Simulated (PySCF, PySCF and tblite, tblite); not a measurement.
# C7H9N: conformers and averaged spectra, part 2 of 2

PySCF and tblite. Atoms count from 0. Earlier steps stand in the parts before.

## Step 9: Couplings, conformer 1: B3LYP/pcSseg-1+pcJ-1

The job: settings as JSON, then the geometry in Å.

```
{"job": {"xc": "B3LYP", "basis": {"default": "pcSseg-1", "H": "pcJ-1"}, "nuclei": ["H", "F", "P", "Si", "B"], "kind": "j"}, "charge": 0, "multiplicity": 1}
N      2.661069     0.205268     0.610929
C      1.859712    -0.181082    -0.539403
C      0.364797    -0.109275    -0.327731
C     -0.339468     1.073138    -0.583062
C     -1.703795     1.167428    -0.314359
C     -2.388444     0.074697     0.216340
C     -1.700777    -1.111231     0.471494
C     -0.336627    -1.199556     0.200619
H      2.418170     1.154328     0.892025
H      2.419000    -0.382314     1.407737
H      2.139889    -1.207571    -0.826889
H      2.140427     0.463081    -1.388663
H      0.191178     1.932291    -1.005718
H     -2.237403     2.097926    -0.524588
H     -3.458725     0.145325     0.425338
H     -2.232194    -1.974853     0.879561
H      0.196188    -2.135567     0.396462
```

Output:

```text
coarse grid: 14248 points
cycle   1  E = -326.7684422595  dE =  1.075e+00  |g| = 4.860e-01  |ddm| = 3.704e+00
cycle   2  E = -326.7508984456  dE =  1.754e-02  |g| = 5.768e-01  |ddm| = 1.014e+00
cycle   3  E = -326.8299722579  dE = -7.907e-02  |g| = 5.817e-02  |ddm| = 5.296e-01
cycle   4  E = -326.8304699235  dE = -4.977e-04  |g| = 3.023e-02  |ddm| = 7.528e-02
cycle   5  E = -326.8306702614  dE = -2.003e-04  |g| = 7.754e-03  |ddm| = 3.427e-02
cycle   6  E = -326.8306804380  dE = -1.018e-05  |g| = 4.280e-03  |ddm| = 1.115e-02
cycle   7  E = -326.8306855047  dE = -5.067e-06  |g| = 3.739e-04  |ddm| = 3.998e-03
final grid: 137800 points
cycle   8  E = -326.8932439780  dE = -4.467e-05  |g| = 6.273e-03  |ddm| = 3.933e-02
cycle   9  E = -326.8932408632  dE =  3.115e-06  |g| = 7.301e-03  |ddm| = 1.221e-02
cycle  10  E = -326.8932539785  dE = -1.312e-05  |g| = 5.791e-04  |ddm| = 6.510e-03
cycle  11  E = -326.8932540356  dE = -5.702e-08  |g| = 2.671e-04  |ddm| = 6.570e-04
cycle  12  E = -326.8932540513  dE = -1.570e-08  |g| = 5.734e-05  |ddm| = 2.749e-04
cycle  13  E = -326.8932540518  dE = -5.195e-10  |g| = 3.749e-05  |ddm| = 8.722e-05
cycle  14  E = -326.8932540522  dE = -3.929e-10  |g| = 2.450e-06  |ddm| = 3.577e-05
converged SCF energy = -326.8932540522

Indirect spin-spin couplings (Hz)
  i      j    bonds     total        FC       PSO       DSO        SD
  8 H    9 H    2    -11.491   -11.884     4.312    -3.919         -
  8 H   10 H    3     18.171    18.639     3.123    -3.591         -
  8 H   11 H    3      3.237     3.346     0.575    -0.684         -
  8 H   12 H    5      0.281     0.105    -1.044     1.220         -
  8 H   15 H    6     -0.206    -0.039     0.676    -0.844         -
  9 H   10 H    3      3.266     3.373     0.572    -0.680         -
  9 H   11 H    3     18.171    18.639     3.123    -3.590         -
  9 H   13 H    6     -0.208    -0.039     0.681    -0.850         -
  9 H   16 H    5      0.284     0.100    -1.078     1.262         -
 10 H   11 H    2    -15.792   -15.710     1.745    -1.827         -
 10 H   12 H    4     -0.349    -0.146     1.186    -1.389         -
 10 H   13 H    5      0.219     0.426     1.046    -1.253         -
 10 H   14 H    6     -0.402    -0.207     0.891    -1.086         -
 10 H   16 H    4     -0.242    -0.501    -1.403     1.663         -
 11 H   12 H    4     -0.231    -0.494    -1.419     1.682         -
 11 H   14 H    6     -0.390    -0.194     0.892    -1.087         -
 11 H   15 H    5      0.218     0.425     1.049    -1.256         -
 11 H   16 H    4     -0.339    -0.134     1.196    -1.401         -
 12 H   13 H    3      8.431     8.650     0.071    -0.290         -
 12 H   14 H    4      0.766     1.081     1.462    -1.777         -
 12 H   15 H    5      0.372     0.696     1.474    -1.797         -
 12 H   16 H    4      1.482     1.812     1.544    -1.875         -
 13 H   14 H    3      8.267     8.505     0.193    -0.431         -
 13 H   15 H    4      0.861     1.186     1.505    -1.830         -
 13 H   16 H    5      0.374     0.698     1.473    -1.797         -
 14 H   15 H    3      8.268     8.506     0.193    -0.431         -
 14 H   16 H    4      0.766     1.080     1.462    -1.777         -
 15 H   16 H    3      8.438     8.658     0.070    -0.289         -
```

Wall time 33 s (1 thread of Arm Neoverse V1, shared host); peak memory 1 GiB.

This run: HOMO -6.46 eV, LUMO -0.48 eV; dipole 1.31 D.

## Step 10: Couplings, conformer 2: B3LYP/pcSseg-1+pcJ-1

The job: settings as JSON, then the geometry in Å.

```
{"job": {"xc": "B3LYP", "basis": {"default": "pcSseg-1", "H": "pcJ-1"}, "nuclei": ["H", "F", "P", "Si", "B"], "kind": "j"}, "charge": 0, "multiplicity": 1}
N     -2.400938    -1.052541     0.465270
C     -1.786550    -0.150587    -0.485955
C     -0.314808     0.050892    -0.214392
C      0.445663    -0.957357     0.386773
C      1.811161    -0.781753     0.602499
C      2.437765     0.403836     0.219801
C      1.686776     1.415998    -0.376530
C      0.320583     1.239973    -0.587045
H     -2.428163    -0.628589     1.391235
H     -3.361339    -1.257341     0.201710
H     -2.264875     0.849630    -0.556552
H     -1.892349    -0.600117    -1.490971
H     -0.060653    -1.877127     0.687886
H      2.392096    -1.578471     1.074302
H      3.508226     0.541505     0.390805
H      2.166408     2.352294    -0.672969
H     -0.266002     2.041787    -1.045778
```

Output:

```text
coarse grid: 14248 points
cycle   1  E = -326.7665489037  dE =  1.089e+00  |g| = 4.930e-01  |ddm| = 3.741e+00
cycle   2  E = -326.7433129100  dE =  2.324e-02  |g| = 6.007e-01  |ddm| = 1.135e+00
cycle   3  E = -326.8297500879  dE = -8.644e-02  |g| = 5.937e-02  |ddm| = 6.522e-01
cycle   4  E = -326.8302229750  dE = -4.729e-04  |g| = 3.498e-02  |ddm| = 8.622e-02
cycle   5  E = -326.8305067407  dE = -2.838e-04  |g| = 1.003e-02  |ddm| = 4.198e-02
cycle   6  E = -326.8305295386  dE = -2.280e-05  |g| = 4.549e-03  |ddm| = 1.330e-02
cycle   7  E = -326.8305349913  dE = -5.453e-06  |g| = 3.263e-04  |ddm| = 4.494e-03
final grid: 137800 points
cycle   8  E = -326.8932847296  dE = -4.103e-05  |g| = 6.264e-03  |ddm| = 3.641e-02
cycle   9  E = -326.8932811843  dE =  3.545e-06  |g| = 7.385e-03  |ddm| = 1.323e-02
cycle  10  E = -326.8932947091  dE = -1.352e-05  |g| = 6.800e-04  |ddm| = 7.390e-03
cycle  11  E = -326.8932947931  dE = -8.398e-08  |g| = 3.160e-04  |ddm| = 9.502e-04
cycle  12  E = -326.8932948169  dE = -2.381e-08  |g| = 9.766e-05  |ddm| = 3.453e-04
cycle  13  E = -326.8932948192  dE = -2.311e-09  |g| = 3.199e-05  |ddm| = 1.154e-04
cycle  14  E = -326.8932948195  dE = -2.474e-10  |g| = 3.310e-06  |ddm| = 3.623e-05
converged SCF energy = -326.8932948195

Indirect spin-spin couplings (Hz)
  i      j    bonds     total        FC       PSO       DSO        SD
  8 H    9 H    2     -9.887   -10.231     4.668    -4.324         -
  8 H   10 H    3      4.028     4.226     0.497    -0.695         -
  8 H   11 H    3     17.592    18.055     3.149    -3.611         -
  8 H   12 H    5      0.225     0.136    -0.456     0.545         -
  8 H   15 H    6     -0.170    -0.028     0.628    -0.769         -
  9 H   10 H    3      0.987     1.227     0.766    -1.006         -
  9 H   11 H    3      4.015     4.107     0.355    -0.447         -
  9 H   12 H    5     -0.187    -0.056     1.049    -1.180         -
  9 H   14 H    7     -0.198    -0.023     0.870    -1.045         -
 10 H   11 H    2    -16.407   -16.396     1.716    -1.728         -
 10 H   12 H    4     -0.981    -0.736     1.384    -1.629         -
 10 H   13 H    5      0.459     0.674     1.079    -1.295         -
 10 H   14 H    6     -0.627    -0.432     0.889    -1.084         -
 10 H   16 H    4     -0.466    -0.779    -1.601     1.915         -
 11 H   12 H    4     -1.701    -1.629     0.153    -0.225         -
 11 H   13 H    5      0.443     0.614     0.816    -0.986         -
 11 H   14 H    6     -1.560    -1.372     0.841    -1.029         -
 11 H   15 H    5      0.463     0.623     0.787    -0.947         -
 11 H   16 H    4     -1.544    -1.511     0.114    -0.146         -
 12 H   13 H    3      8.803     8.997     0.099    -0.293         -
 12 H   14 H    4      0.917     1.224     1.449    -1.756         -
 12 H   15 H    5      0.368     0.686     1.463    -1.781         -
 12 H   16 H    4      1.418     1.746     1.539    -1.866         -
 13 H   14 H    3      8.146     8.384     0.190    -0.428         -
 13 H   15 H    4      0.884     1.210     1.506    -1.832         -
 13 H   16 H    5      0.359     0.685     1.479    -1.804         -
 14 H   15 H    3      8.216     8.456     0.196    -0.436         -
 14 H   16 H    4      0.767     1.084     1.470    -1.788         -
 15 H   16 H    3      8.505     8.727     0.086    -0.308         -
```

Wall time 33 s (1 thread of Arm Neoverse V1, shared host); peak memory 1.1 GiB.

This run: HOMO -6.49 eV, LUMO -0.26 eV; dipole 1.55 D.

## Step 11: Averages: properties at PBE0/pcSseg-1 in chloroform

The job: settings as JSON, then the geometry in Å.

```
{"job": {"study": "conf", "smiles": "NCc1ccccc1", "search": {"seed": 5359, "n_embed": 90, "ff_keep": 18, "window": 3.0, "nmax": 8, "temps": [200, 250, 298.15, 350, 400], "t_ref": 298.15, "order": 0.001, "geom": true}, "level": {"nmr": {"xc": "PBE0", "basis": "pcSseg-1", "solvent": "chloroform"}, "sp": {"xc": "PBE0", "basis": "def2-TZVP", "solvent": "chloroform"}, "j": {"xc": "B3LYP", "basis": {"default": "pcSseg-1", "H": "pcJ-1"}, "nuclei": ["H", "F", "P", "Si", "B"], "top": 4}}, "kind": "conf"}, "charge": 0, "multiplicity": 1}
N      2.661069     0.205268     0.610929
C      1.859712    -0.181082    -0.539403
C      0.364797    -0.109275    -0.327731
C     -0.339468     1.073138    -0.583062
C     -1.703795     1.167428    -0.314359
C     -2.388444     0.074697     0.216340
C     -1.700777    -1.111231     0.471494
C     -0.336627    -1.199556     0.200619
H      2.418170     1.154328     0.892025
H      2.419000    -0.382314     1.407737
H      2.139889    -1.207571    -0.826889
H      2.140427     0.463081    -1.388663
H      0.191178     1.932291    -1.005718
H     -2.237403     2.097926    -0.524588
H     -3.458725     0.145325     0.425338
H     -2.232194    -1.974853     0.879561
H      0.196188    -2.135567     0.396462
```

Output:

```text
conformer  sym    E(xTB)   E(DFT)   G(298.15 K)  weight  dipole/D
    1     Cs      0.000    0.000    0.000   0.5307    1.413
    2     C1      1.301    0.642    0.073   0.4693    1.829

mean shielding (ppm) by class
class atoms           200 K      250 K   298.15 K      350 K      400 K
  0 N  0            219.825    220.981     221.77    222.397    222.858
  1 C  1            133.939    134.054    134.132    134.195    134.241
  2 C  2             32.739     32.899     33.008     33.095     33.159
  3 C  3,7           51.224     51.309     51.368     51.414     51.448
  4 C  4,6           49.904     49.963     50.002     50.034     50.057
  5 C  5             52.032     52.049     52.061      52.07     52.077
  6 H  8,9           30.567     30.555     30.546      30.54     30.535
  7 H  10,11         27.473     27.448     27.431     27.417     27.407
  8 H  12,16         23.614     23.593     23.579     23.567     23.559
  9 H  13,15         23.651     23.653     23.654     23.655     23.656
 10 H  14            23.763     23.765     23.767     23.768     23.769
```

Run time: 2.6 min. Hardware: 1 thread of Arm Neoverse V1, shared host. This counts the runs that the step sums up.

The search (ETKDG and KDG, MMFF94s, GFN2-xTB) embedded 90 structures, kept 2 distinct ones after the force field and 2 after xTB; 2 were carried on (window 3.0 kcal/mol at the search's own energies). Energies: PBE0/def2-TZVP in chloroform with D3(BJ).

The conformers at 298 K:

| no. | group | mirror pair | ΔE xTB | ΔE DFT | ΔG | weight (%) | μ (D) | H8–N0–C1–C2 (°) | N0–C1–C2–C3 (°) | A, B, C (GHz) |
| --- | --- | --- | --- | --- | --- | --- | --- | --- | --- | --- |
| 1 | Cs | no | 0.00 | 0.00 | 0.00 | 53.1 | 1.41 | -58 | 89 | 4.59, 1.47, 1.21 |
| 2 | C1 | yes | 1.30 | 0.64 | 0.07 | 46.9 | 1.83 | 68 | 29 | 4.84, 1.48, 1.17 |

Energies in kcal/mol. ΔG holds xTB vibrations and rotation, symmetry numbers and mirror pairs.

Weights (%) by temperature:

| no. | 200 K | 250 K | 298 K | 350 K | 400 K |
| --- | --- | --- | --- | --- | --- |
| 1 | 62.1 | 56.7 | 53.1 | 50.1 | 48.0 |
| 2 | 37.9 | 43.3 | 46.9 | 49.9 | 52.0 |

How the weights hang on the way they are made:

| scheme | 1 | 2 | mean μ (D) |
| --- | --- | --- | --- |
| DFT free energy | 53 | 47 | 1.61 |
| DFT energy, symmetry counted | 60 | 40 | 1.58 |
| DFT energy alone | 75 | 25 | 1.52 |
| xTB energy, symmetry counted | 82 | 18 | 1.49 |
| xTB free energy | 77 | 23 | 1.51 |
| lowest conformer only | 100 | 0 | 1.41 |
| equal weights | 50 | 50 | 1.62 |

Shifts against references run at the same level ($^{13}$C TMS 185.2, $^{1}$H TMS 31.25, $^{15}$N NH3 267.8 ppm of shielding), by class of atoms, at 298 K:

| atoms | environment | no. 1 | no. 2 | average |
| --- | --- | --- | --- | --- |
| C2 | substituted aromatic carbon | 153.5 | 150.6 | 152.2 |
| C4, C6 | aromatic CH | 135.7 | 134.6 | 135.2 |
| C3, C7 | aromatic CH | 134.5 | 133.0 | 133.8 |
| C5 | aromatic CH | 133.3 | 132.9 | 133.1 |
| C1 | sp3 CH2 bonded to N, on an aromatic ring | 52.0 | 49.9 | 51.0 |
| H12, H16 | hydrogen on an aromatic CH | 7.48 | 7.88 | 7.67 |
| H13, H15 | hydrogen on an aromatic CH | 7.61 | 7.57 | 7.59 |
| H14 | hydrogen on an aromatic CH | 7.50 | 7.46 | 7.48 |
| H10, H11 | hydrogen on an sp3 CH2 bonded to N, on an aromatic ring | 3.60 | 4.06 | 3.82 |
| H8, H9 | hydrogen on an amine nitrogen | 0.59 | 0.82 | 0.70 |
| N0 | amine nitrogen | 56.1 | 34.7 | 46.0 |

Couplings (Hz, B3LYP/pcSseg-1+pcJ-1; one pair named for each class, the eight largest averages at most for each number of bonds), from conformers that hold 100 % of the weight:

| pair | bonds | no. 1 | no. 2 | average |
| --- | --- | --- | --- | --- |
| H10–H11 | 2 | -15.8 | -16.4 | -16.1 |
| H8–H9 | 2 | -11.5 | -9.9 | -10.7 |
| H8–H10 | 3 | 10.7 | 6.7 | 8.8 |
| H12–H13 | 3 | 8.4 | 8.7 | 8.5 |
| H13–H14 | 3 | 8.3 | 8.2 | 8.2 |
| H12–H16 | 4 | 1.5 | 1.4 | 1.4 |
| H13–H15 | 4 | 0.9 | 0.9 | 0.9 |
| H12–H14 | 4 | 0.8 | 0.8 | 0.8 |
| H10–H12 | 4 | -0.3 | -1.2 | -0.7 |

Effective distances for nuclear Overhauser effects, ⟨r⁻⁶⟩^(−1/6) as a mean over all pairs of two classes, so longer than the nearest pair where a class holds remote atoms (Å): H13···H14 2.49; H8···H10 2.54; H10···H12 2.77; H12···H13 2.78; H8···H12 3.29.

## Step 12: Outcome

What follows sums up all 2 parts.

| quantity | value |
| --- | --- |
| conformers | 2; the first in weight is no. 1 (Cs), 53 % at 298 K |
| root-mean-square dipole | 1.62 D |
| averaged $^{13}$C shifts (PBE0/pcSseg-1 in chloroform) | 152.2, 135.2, 133.8, 133.1, 51.0 ppm |
| averaged $^{1}$H shifts (PBE0/pcSseg-1 in chloroform) | 7.67, 7.59, 7.48, 3.82, 0.70 ppm |

What this shows: Conformer 1 leads with 53 % at 298 K, and its share goes from 62 % at 200 K to 48 % at 400 K. Among conformers over 5 %, H10, H11 differ by 0.46 ppm, while the average moves by 0.07 ppm from 200 to 400 K. Among vicinal couplings, H8–H10 differs most between the conformers listed (10.7 for no. 1, 6.7 for no. 2; average 8.8 Hz). Protons on O, N, S or Se exchange and bind to solvent, so their values hold for the lone molecule only.
